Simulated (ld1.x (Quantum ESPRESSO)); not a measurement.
# Lead: generating and testing a TM potential

Task: generate the file, and judge it by its errors in other configurations, its logarithmic derivatives, its ghosts and its cutoff.

The numbers are computed with ld1.x (Quantum ESPRESSO) 7.5 (PBE, scalar-relativistic, spin-unpolarised reference atom).

### 1 The design

The settings as typed:

| Item | Value |
| --- | --- |
| element | lead (Pb, Z = 82) |
| type | norm-conserving Troullier–Martins (Kleinman–Bylander form) |
| frozen core | [Xe] 4f14 |
| valence charge | 14 |
| reference configuration | 5d10 6s1 6p0 (charge +3) |
| partial waves | 6s (bound): rc 1.70 bohr; 6p (bound, empty): rc 1.80 bohr; 5d (bound): rc 1.75 bohr |
| local potential | the d channel |
| core correction | not asked for |

The nodes and maxima of the atom's own shells, from an earlier all-electron run, set the scale for the radii.

All-electron outer shells of the reference configuration (PBE, scalar-relativistic, ld1.x):

```
shell  level (eV)  outermost node (bohr)  outermost maximum (bohr)
   5p     -114.48                   0.49                      0.88
   5d      -49.43                   0.52                      1.07
   6s      -37.49                   1.01                      1.88
   6p      -26.09                   1.17                      2.30
   5f      -10.41                   0.60                      3.34
```

### 2 Generating the potential

The input, Pb.in:

```
 &input
   title='Pb', zed=82., rel=1, dft='PBE', iswitch=3,
   config='[Xe] 4f14 5d10 6s1 6p0',
   nld=3, rlderiv=1.95, eminld=-6.0, emaxld=5.0, deld=0.02
 /
 &inputp
   pseudotype=2, tm=.true., lloc=2,
   nlcc=.false.,
   file_pseudopw='Pb.UPF', file_wfcaegen='ae.wfc', file_wfcncgen='nc.wfc', file_beta='beta', file_chi='chi'
 /
3
6S  1  0   1.00   0.00  1.70  1.70  0.0
6P  2  1   0.00   0.00  1.80  1.80  0.0
5D  3  2  10.00   0.00  1.75  1.75  0.0
 &test
   configts(1)='5d10 6s1 6p0'
 /
```

Started as:

```bash
$ ld1.x < Pb.in > Pb.out
```

Output in Pb.out (without the banner and most projector matrices):

```text
     Program LD1 v.7.5
     --------------------------- All-electron run ----------------------------

     Pb
     scalar relativistic calculation

     atomic number is 82.00
     dft =PBE   lsd =0 sic =0 latt =0  beta=0.20 tr2=1.0E-14
     Exchange-correlation= PBE
                           (   1   4   3   4   0   0   0)
     mesh =1281 r(mesh) =  98.81810 a.u. xmin = -7.00 dx = 0.01250
     1 Ry =  13.60569312 eV, c = 137.03599908

     n l     nl                  e(Ry)          e(Ha)          e(eV)
     1 0     1S 1( 2.00)     -6480.1990     -3240.0995    -88167.5992
     2 0     2S 1( 2.00)     -1160.7742      -580.3871    -15793.1378
     2 1     2P 1( 6.00)      -995.7626      -497.8813    -13548.0405
     3 0     3S 1( 2.00)      -280.2537      -140.1268     -3813.0456
     3 1     3P 1( 6.00)      -232.9510      -116.4755     -3169.4605
     4 0     4S 1( 2.00)       -65.0871       -32.5435      -885.5547
     4 1     4P 1( 6.00)       -49.5888       -24.7944      -674.6904
     3 2     3D 1(10.00)      -184.7640       -92.3820     -2513.8430
     5 0     5S 1( 2.00)       -12.7022        -6.3511      -172.8224
     5 1     5P 1( 6.00)        -8.4139        -4.2069      -114.4769
     4 2     4D 1(10.00)       -31.6663       -15.8331      -430.8415
     4 3     4F 1(14.00)       -11.8798        -5.9399      -161.6327
     5 2     5D 1(10.00)        -3.6334        -1.8167       -49.4349
     6 0     6S 1( 1.00)        -2.7554        -1.3777       -37.4889
     6 1     6P 1( 0.00)        -1.9177        -0.9589       -26.0917

     final scf error:  6.7E-15 reached in  21 iterations

     Etot =  -41759.971226 Ry,  -20879.985613 Ha, -568173.353322 eV

     Ekin =   47218.128435 Ry,   23609.064217 Ha,  642435.365324 eV
     Encl = -104117.055328 Ry,  -52058.527664 Ha,-1416584.703658 eV
     Eh   =   15910.190968 Ry,    7955.095484 Ha,  216469.175840 eV
     Exc  =    -771.235301 Ry,    -385.617650 Ha,  -10493.190828 eV

     normalization and overlap integrals

     s(1S/1S) =  1.000000  <r> =   0.0160  <r2> =    0.0004  r(max) =   0.0099
     s(2S/2S) =  1.000000  <r> =   0.0676  <r2> =    0.0054  r(max) =   0.0575
     s(2P/2P) =  1.000000  <r> =   0.0614  <r2> =    0.0046  r(max) =   0.0476
     s(3S/3S) =  1.000000  <r> =   0.1745  <r2> =    0.0348  r(max) =   0.1601
     s(3P/3P) =  1.000000  <r> =   0.1765  <r2> =    0.0361  r(max) =   0.1622
     s(4S/4S) =  1.000000  <r> =   0.3842  <r2> =    0.1665  r(max) =   0.3609
     s(4P/4P) =  1.000000  <r> =   0.4100  <r2> =    0.1909  r(max) =   0.3842
     s(3D/3D) =  1.000000  <r> =   0.1599  <r2> =    0.0299  r(max) =   0.1311
     s(5S/5S) =  1.000000  <r> =   0.8533  <r2> =    0.8157  r(max) =   0.7932
     s(5P/5P) =  1.000000  <r> =   0.9759  <r2> =    1.0736  r(max) =   0.8766
     s(4D/4D) =  1.000000  <r> =   0.4310  <r2> =    0.2143  r(max) =   0.3890
     s(4F/4F) =  1.000000  <r> =   0.4538  <r2> =    0.2466  r(max) =   0.3520
     s(5D/5D) =  1.000000  <r> =   1.2757  <r2> =    1.8776  r(max) =   1.0707
     s(6S/6S) =  1.000000  <r> =   2.0945  <r2> =    4.9021  r(max) =   1.8791
     s(6P/6P) =  1.000000  <r> =   2.5837  <r2> =    7.4646  r(max) =   2.2951

     ------------------------ End of All-electron run ------------------------

     --------------------- Generating NC pseudopotential ---------------------

      Generating local pot.: lloc=2, matching radius rcloc =   1.7500

      Wfc   6S  rcut= 1.679  Using Troullier-Martins method

      Wfc   6P  rcut= 1.810  Using Troullier-Martins method

     ------------------- End of pseudopotential generation -------------------

     [... the all-electron block is printed once more ...]


     Computing logarithmic derivative in   1.93876
     Computing logarithmic derivative in   1.93876
     Computing the partial wave expansion
     R is outside the sphere for l=    0 j= 0.00
     R is outside the sphere for l=    1 j= 0.00
       no projector for channel:   2

     ---------------------- Testing the pseudopotential ----------------------

     Pb
     scalar relativistic calculation

     atomic number is 82.00   valence charge is 14.00
     dft =PBE   lsd =0 sic =0 latt =0  beta=0.20 tr2=1.0E-14
     mesh =1281 r(mesh) =  98.81810 xmin = -7.00 dx = 0.01250

     n l     nl             e AE (Ry)        e PS (Ry)    De AE-PS (Ry)
     3 2     5D   1(10.00)       -3.63340       -3.63341        0.00001
     1 0     6S   1( 1.00)       -2.75538       -2.75538        0.00000
     2 1     6P   1( 0.00)       -1.91770       -1.91769       -0.00001

     eps = 1.1E-15  iter = 15

     Etot =  -41759.971226 Ry,  -20879.985613 Ha, -568173.353322 eV
     Etotps =  -116.009084 Ry,     -58.004542 Ha,   -1578.383993 eV

     Ekin =      72.247135 Ry,      36.123567 Ha,     982.972346 eV
     Encl =    -257.445251 Ry,    -128.722625 Ha,   -3502.721080 eV
     Ehrt =      80.792776 Ry,      40.396388 Ha,    1099.241715 eV
     Ecxc =     -13.015194 Ry,      -6.507597 Ha,    -177.080732 eV
     Epseu=       1.411450 Ry,       0.705725 Ha,      19.203758 eV

     ---------------------- End of pseudopotential test ----------------------
```

Run time: 1.8 s. Hardware: 1 thread of Neoverse-V1, shared host. This counts the later configuration tests of the new file too.

All-electron and pseudo partial waves u(r) = r·R(r), from the program's wave files:

| r (bohr) | 6p AE | 6p PS |
| --- | --- | --- |
| 0.090 | -0.0893 | 0.0090 |
| 0.180 | -0.0591 | 0.0343 |
| 0.270 | 0.1882 | 0.0713 |
| 0.360 | 0.2039 | 0.1136 |
| 0.450 | 0.0472 | 0.1540 |
| 0.540 | -0.1415 | 0.1869 |
| 0.630 | -0.2826 | 0.2092 |
| 0.720 | -0.3518 | 0.2213 |
| 0.810 | -0.3536 | 0.2260 |
| 0.900 | -0.3032 | 0.2273 |
| 0.990 | -0.2178 | 0.2296 |
| 1.080 | -0.1124 | 0.2366 |
| 1.170 | 0.0014 | 0.2515 |
| 1.260 | 0.1154 | 0.2769 |
| 1.350 | 0.2239 | 0.3148 |
| 1.440 | 0.3236 | 0.3654 |
| 1.530 | 0.4124 | 0.4265 |
| 1.620 | 0.4895 | 0.4922 |
| 1.710 | 0.5546 | 0.5548 |
| 1.800 | 0.6081 | 0.6081 |
| 1.890 | 0.6505 | 0.6505 |
| 1.980 | 0.6827 | 0.6827 |
| 2.070 | 0.7055 | 0.7055 |
| 2.160 | 0.7199 | 0.7199 |
| 2.250 | 0.7268 | 0.7268 |
| 2.340 | 0.7273 | 0.7273 |

### 3 Transferability test

The input, Pb.test.in:

```
 &input
   title='Pb', zed=82., rel=1, dft='PBE', iswitch=2,
   config='[Xe] 4f14 5d10 6s1 6p0'
 /
 &test
   file_pseudo='Pb.UPF', nconf=8,
   configts(1)='5d10 6s1 6p0',
   configts(2)='5d10 6s2 6p2',
   configts(3)='5d10 6s2 6p1',
   configts(4)='5d10 6s2 6p0',
   configts(5)='5d10 6s2 6p1.5',
   configts(6)='5d10 6s0 6p0',
   configts(7)='5d10 6s0 6p4',
   configts(8)='5d9 6s2 6p3'
 /
```

Started as:

```bash
$ ld1.x < Pb.test.in > Pb.test.out
```

Pb.test.out, the pseudopotential blocks:

```text
     ---------------------- Testing the pseudopotential ----------------------

     Pb
     scalar relativistic calculation

     atomic number is 82.00   valence charge is 14.00
     dft =PBE   lsd =0 sic =0 latt =0  beta=0.20 tr2=1.0E-14
     mesh =1281 r(mesh) =  98.81810 xmin = -7.00 dx = 0.01250

     n l     nl             e AE (Ry)        e PS (Ry)    De AE-PS (Ry)
     3 2     5D   1(10.00)       -3.63340       -3.63341        0.00001
     1 0     6S   1( 1.00)       -2.75538       -2.75538        0.00000
     2 1     6P   1( 0.00)       -1.91770       -1.91769       -0.00001

     eps = 1.1E-15  iter = 15

     Etot =  -41759.971226 Ry,  -20879.985613 Ha, -568173.353323 eV
     Etotps =  -116.009084 Ry,     -58.004542 Ha,   -1578.383993 eV

     Ekin =      72.247135 Ry,      36.123567 Ha,     982.972346 eV
     Encl =    -257.445251 Ry,    -128.722625 Ha,   -3502.721080 eV
     Ehrt =      80.792776 Ry,      40.396388 Ha,    1099.241715 eV
     Ecxc =     -13.015194 Ry,      -6.507597 Ha,    -177.080732 eV
     Epseu=       1.411450 Ry,       0.705725 Ha,      19.203758 eV

     ---------------------- End of pseudopotential test ----------------------

     ---------------------- Testing the pseudopotential ----------------------

     Pb
     [...]
     n l     nl             e AE (Ry)        e PS (Ry)    De AE-PS (Ry)
     3 2     5D   1(10.00)       -1.55649       -1.53155       -0.02494  !
     1 0     6S   1( 2.00)       -0.88491       -0.87999       -0.00492
     2 1     6P   1( 2.00)       -0.25706       -0.24910       -0.00796  !

     eps = 8.3E-15  iter = 29

     Etot =  -41763.824751 Ry,  -20881.912375 Ha, -568225.783202 eV
     Etotps =  -119.857494 Ry,     -59.928747 Ha,   -1630.744277 eV
     dEtot_ae =      -3.853525 Ry
     dEtot_ps =      -3.848410 Ry,   Delta E=      -0.005115 Ry

     [...]
     ---------------------- End of pseudopotential test ----------------------

     ---------------------- Testing the pseudopotential ----------------------

     Pb
     [...]
     n l     nl             e AE (Ry)        e PS (Ry)    De AE-PS (Ry)
     3 2     5D   1(10.00)       -2.12059       -2.11238       -0.00821  !
     1 0     6S   1( 2.00)       -1.41319       -1.41190       -0.00128
     2 1     6P   1( 1.00)       -0.72442       -0.72020       -0.00422

     eps = 2.0E-15  iter = 21

     Etot =  -41763.341467 Ry,  -20881.670733 Ha, -568219.207784 eV
     Etotps =  -119.380497 Ry,     -59.690248 Ha,   -1624.254401 eV
     dEtot_ae =      -3.370241 Ry
     dEtot_ps =      -3.371413 Ry,   Delta E=       0.001172 Ry

     [...]
     ---------------------- End of pseudopotential test ----------------------

     ---------------------- Testing the pseudopotential ----------------------

     Pb
     [...]
     n l     nl             e AE (Ry)        e PS (Ry)    De AE-PS (Ry)
     3 2     5D   1(10.00)       -2.78165       -2.78462        0.00297
     1 0     6S   1( 2.00)       -2.01698       -2.01951        0.00253
     2 1     6P   1( 0.00)       -1.26226       -1.26279        0.00052

     eps = 8.8E-15  iter = 17

     Etot =  -41762.353306 Ry,  -20881.176653 Ha, -568205.763176 eV
     Etotps =  -118.393518 Ry,     -59.196759 Ha,   -1610.825872 eV
     dEtot_ae =      -2.382080 Ry
     dEtot_ps =      -2.384434 Ry,   Delta E=       0.002354 Ry

     [...]
     ---------------------- End of pseudopotential test ----------------------

     ---------------------- Testing the pseudopotential ----------------------

     Pb
     [...]
     n l     nl             e AE (Ry)        e PS (Ry)    De AE-PS (Ry)
     3 2     5D   1(10.00)       -1.82380       -1.80720       -0.01660  !
     1 0     6S   1( 2.00)       -1.13725       -1.13363       -0.00362
     2 1     6P   1( 1.50)       -0.47991       -0.47320       -0.00671  !

     eps = 8.0E-15  iter = 18

     Etot =  -41763.641607 Ry,  -20881.820804 Ha, -568223.291409 eV
     Etotps =  -119.678023 Ry,     -59.839012 Ha,   -1628.302459 eV
     dEtot_ae =      -3.670382 Ry
     dEtot_ps =      -3.668940 Ry,   Delta E=      -0.001442 Ry

     [...]
     ---------------------- End of pseudopotential test ----------------------

     ---------------------- Testing the pseudopotential ----------------------

     Pb
     [...]
     n l     nl             e AE (Ry)        e PS (Ry)    De AE-PS (Ry)
     3 2     5D   1(10.00)       -4.53253       -4.52782       -0.00472
     1 0     6S   1( 0.00)       -3.52955       -3.52423       -0.00532  !
     2 1     6P   1( 0.00)       -2.61115       -2.60469       -0.00645  !

     eps = 2.6E-15  iter = 14

     Etot =  -41756.832614 Ry,  -20878.416307 Ha, -568130.650328 eV
     Etotps =  -112.871723 Ry,     -56.435862 Ha,   -1535.698031 eV
     dEtot_ae =       3.138612 Ry
     dEtot_ps =       3.137360 Ry,   Delta E=       0.001252 Ry

     [...]
     ---------------------- End of pseudopotential test ----------------------

     ---------------------- Testing the pseudopotential ----------------------

     Pb
     [...]
     n l     nl             e AE (Ry)        e PS (Ry)    De AE-PS (Ry)
     3 2     5D   1(10.00)       -1.79689       -1.76048       -0.03641  !
     1 0     6S   1( 0.00)       -1.03930       -1.02995       -0.00935  !
     2 1     6P   1( 4.00)       -0.35807       -0.35152       -0.00655  !

     eps = 9.8E-15  iter = 19

     Etot =  -41762.513921 Ry,  -20881.256960 Ha, -568207.948447 eV
     Etotps =  -118.546760 Ry,     -59.273380 Ha,   -1612.910843 eV
     dEtot_ae =      -2.542695 Ry
     dEtot_ps =      -2.537677 Ry,   Delta E=      -0.005018 Ry

     [...]
     ---------------------- End of pseudopotential test ----------------------

     ---------------------- Testing the pseudopotential ----------------------

     Pb
     [...]
     n l     nl             e AE (Ry)        e PS (Ry)    De AE-PS (Ry)
     3 2     5D   1( 9.00)       -1.87524       -1.88546        0.01022  !
     1 0     6S   1( 2.00)       -1.03271       -1.03271       -0.00000
     2 1     6P   1( 3.00)       -0.33386       -0.33425        0.00040

     eps = 7.0E-15  iter = 23

     Etot =  -41762.404379 Ry,  -20881.202189 Ha, -568206.458058 eV
     Etotps =  -118.441545 Ry,     -59.220773 Ha,   -1611.479317 eV
     dEtot_ae =      -2.433153 Ry
     dEtot_ps =      -2.432461 Ry,   Delta E=      -0.000692 Ry

     [...]
     ---------------------- End of pseudopotential test ----------------------
```

The tests as a table, with energies relative to 5d10 6s1 6p0.

| valence configuration | charge | ΔE all-electron (eV) | error AE − PS (meV) |
| --- | --- | --- | --- |
| 5d10 6s2 6p2 | 0 | -52.430 | -70 |
| 5d10 6s2 6p1 | +1 | -45.854 | +16 |
| 5d10 6s2 6p0 | +2 | -32.410 | +32 |
| 5d10 6s2 6p1.5 | +0.5 | -49.938 | -20 |
| 5d10 6s0 6p0 | +4 | 42.703 | +17 |
| 5d10 6s0 6p4 | 0 | -34.595 | -68 |
| 5d9 6s2 6p3 | 0 | -33.105 | -9.4 |

### 4 Does it scatter like the atom?

Taken from the files of the generation run. The phase is arctan(r·u′/u) with u = r·R, unwrapped, with energies in Ry. A pole is an energy at which the radial function vanishes at the test radius. The pseudo phase is shifted by a multiple of π to meet the all-electron one at the reference energy. Levels narrower than the energy grid can be missing from the poles. The last column is the largest difference on the grid between −1 and +1 Ry.

| channel | radius (bohr) | reference (Ry) | poles AE | poles PS | window around the reference with phases within 0.05 rad (Ry) | largest difference near zero (rad) |
| --- | --- | --- | --- | --- | --- | --- |
| s | 1.94 | -2.76 | 2.37 | 1.74 | below 2.8 | 0.019 |
| p | 1.94 | -1.92 | none | -2.95 | -2.6 to -1.2 | 0.156 |
| d | 1.94 | -3.63 | -2.76 | -2.76 | below 1.9 | 0.012 |

Phases (rad) along the scan:

| E (Ry) | p AE | p PS | s AE | s PS |
| --- | --- | --- | --- | --- |
| -6.00 | 1.336 | 4.414 | 1.210 | 1.212 |
| -5.48 | 1.311 | 4.390 | 1.161 | 1.162 |
| -4.96 | 1.283 | 4.360 | 1.093 | 1.092 |
| -4.44 | 1.250 | 4.320 | 0.990 | 0.988 |
| -3.92 | 1.208 | 4.263 | 0.821 | 0.819 |
| -3.40 | 1.154 | 4.149 | 0.518 | 0.516 |
| -2.88 | 1.079 | 1.299 | -0.003 | -0.004 |
| -2.36 | 0.967 | 0.982 | -0.589 | -0.590 |
| -1.84 | 0.786 | 0.786 | -0.970 | -0.973 |
| -1.32 | 0.475 | 0.503 | -1.179 | -1.186 |
| -0.80 | -0.024 | 0.080 | -1.304 | -1.312 |
| -0.28 | -0.560 | -0.404 | -1.384 | -1.396 |
| 0.24 | -0.920 | -0.780 | -1.441 | -1.456 |
| 0.76 | -1.129 | -1.018 | -1.483 | -1.502 |
| 1.28 | -1.256 | -1.168 | -1.517 | -1.540 |
| 1.80 | -1.339 | -1.268 | -1.545 | -1.575 |
| 2.32 | -1.398 | -1.338 | -1.569 | -1.608 |
| 2.84 | -1.442 | -1.391 | -1.590 | -1.642 |
| 3.36 | -1.477 | -1.432 | -1.610 | -1.680 |
| 3.88 | -1.505 | -1.465 | -1.629 | -1.730 |
| 4.40 | -1.529 | -1.493 | -1.647 | -1.803 |
| 4.92 | -1.550 | -1.518 | -1.666 | -1.938 |

### 5 Cutoff and ghost test in a Bessel basis

This step uses the generator's waves and projectors in a separate script. Basis: spherical Bessel functions vanishing at 20 bohr, q² up to the cutoff; potential fixed at the reference.

All-electron valence levels (Ry): 6s -2.7554, 6p -1.9177, 5d -3.6334. The lowest levels of each channel (Ry) by cutoff; the last column sums, over occupied levels, occupation times the distance from the level at 400 Ry. A positive value at high cutoff is not a bound level.

| cutoff (Ry) | s #1 | s #2 | p #1 | p #2 | d #1 | f #1 | Σ f·Δε (mRy) |
| --- | --- | --- | --- | --- | --- | --- | --- |
| 8 | -2.7375 | -1.8519 | -1.8849 | -0.8208 | -2.0568 | -0.7195 | 15784.0 |
| 12 | -4.3411 | -2.6612 | -1.9268 | -0.8315 | -2.5395 | -0.7369 | 11033.4 |
| 18 | -6.8790 | -2.7249 | -1.9598 | -0.8407 | -3.0871 | -0.7533 | 5493.4 |
| 25 | -7.8944 | -2.7459 | -2.1421 | -1.7737 | -3.3850 | -0.7645 | 2494.0 |
| 35 | -8.2987 | -2.7512 | -2.8946 | -1.9148 | -3.5865 | -0.7714 | 473.4 |
| 45 | -8.3175 | -2.7525 | -3.0022 | -1.9167 | -3.6271 | -0.7731 | 66.4 |
| 55 | -8.3194 | -2.7545 | -3.0087 | -1.9167 | -3.6330 | -0.7734 | 5.0 |
| 70 | -8.3212 | -2.7547 | -3.0093 | -1.9168 | -3.6332 | -0.7735 | 2.3 |
| 90 | -8.3213 | -2.7552 | -3.0099 | -1.9174 | -3.6334 | -0.7735 | 0.7 |
| 110 | -8.3213 | -2.7553 | -3.0102 | -1.9175 | -3.6334 | -0.7735 | 0.2 |
| 400 | -8.3216 | -2.7554 | -3.0112 | -1.9177 | -3.6334 | -0.7735 | 0.0 |

The sum stays within 10 mRy from 55 Ry and within 1 mRy from 90 Ry. The sum leaves out empty levels, which can need more. Ghost test: ghost states, bound below the all-electron valence or empty levels of the same l: s at -113.2 eV, p at -41.0 eV.

### 6 Summary of results

```
                                                quantity                            value
               cutoffs for 10 and 1 mRy, occupied levels                  55 Ry and 90 Ry
                                            bound ghosts  s at -113.22 eV, p at -40.97 eV
                            largest test error (AE − PS)        -70 meV, for 5d10 6s2 6p2
largest phase difference near zero energy, channels read                        0.156 rad
```

**Reading.** It has a bound ghost (s, p), a state that the atom doesn't have, and that rules the file out. The worst unpolarised test, 5d10 6s2 6p2, is off by 70 meV on 52.4 eV; by total energies transferability rates as fair. The potential is of middling hardness: the looser tolerance needs 55 Ry. Near zero energy the largest phase difference among the channels read is 0.16 rad, in the p channel. In the s channel the atom's pole at 2.37 Ry sits lower, at 1.74 Ry, in the pseudo curve. The pseudo curves have a pole with no partner nearby in the atom's: p at -2.95 Ry. All of this concerns the isolated atom, not yet a solid.
